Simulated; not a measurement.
# PdS2: the cost of one run

Program: an electronic-structure code. Level of theory: DFT PBE, scalar-relativistic, plane waves, PAW. These are calculated values, not measurements.

**1. The system as given**

The structure is orthorhombic, space group Pmmm (No. 47). The conventional cell has a = 3.273 Å, b = 3.874 Å, c = 4.759 Å, α = 90.00°, β = 90.00°, γ = 90.00°. Pd (site symmetry mmm) is surrounded by 4 S at 2.58 Å. S (site symmetry m2m) is surrounded by 2 S at 1.90 to 1.97 Å and 2 Pd at 2.58 Å.

Structure file:

```
Pd S
1.0
     3.27278    0.00000    0.00000
     0.00000    3.87390    0.00000
     0.00000    0.00000    4.75945
Pd S
1 2
Direct
  0.50000 0.50000 0.50000
  0.50000 0.75458 0.00000
  0.50000 0.24542 0.00000
```

Recipe of the guess: random cell by space group and Wyckoff sites (Pmmm, No. 47). The dimensions are guesses.

**2. The guess as it stands, on a coarse mesh**

input.yaml

```yaml
crystal:
  lattice:
    - [3.27278191, 0.0, 0.0]
    - [0.0, 3.8739012, 0.0]
    - [0.0, 0.0, 4.75945136]
  atoms:
    - { symbol: Pd, position: [0.5, 0.5, 0.5] }
    - { symbol: S, position: [0.5, 0.75457812, 0.0] }
    - { symbol: S, position: [0.5, 0.24542188, 0.0] }
basis:
  ecutwfc: 420
kpoints:
  mp_grid: { grid: [6, 4, 4] }
hamiltonian:
  xc: pbe
scf:
  occupations: { method: gaussian, width: 0.1 }
  lower_state_search: "off"
output:
  forces: true
  stress: true
  eigenvalues: true
```

Command:

```sh
dft run input.yaml --threads 1 --pin off --max-ram 2560MiB --backend cpu --events-out ev --progress --plain --runs-dir out
```

Q: Estimate wall time and peak memory on 1 thread of Arm Neoverse V2, shared host.

About 1.7 s, with a peak of 0.32 GiB.
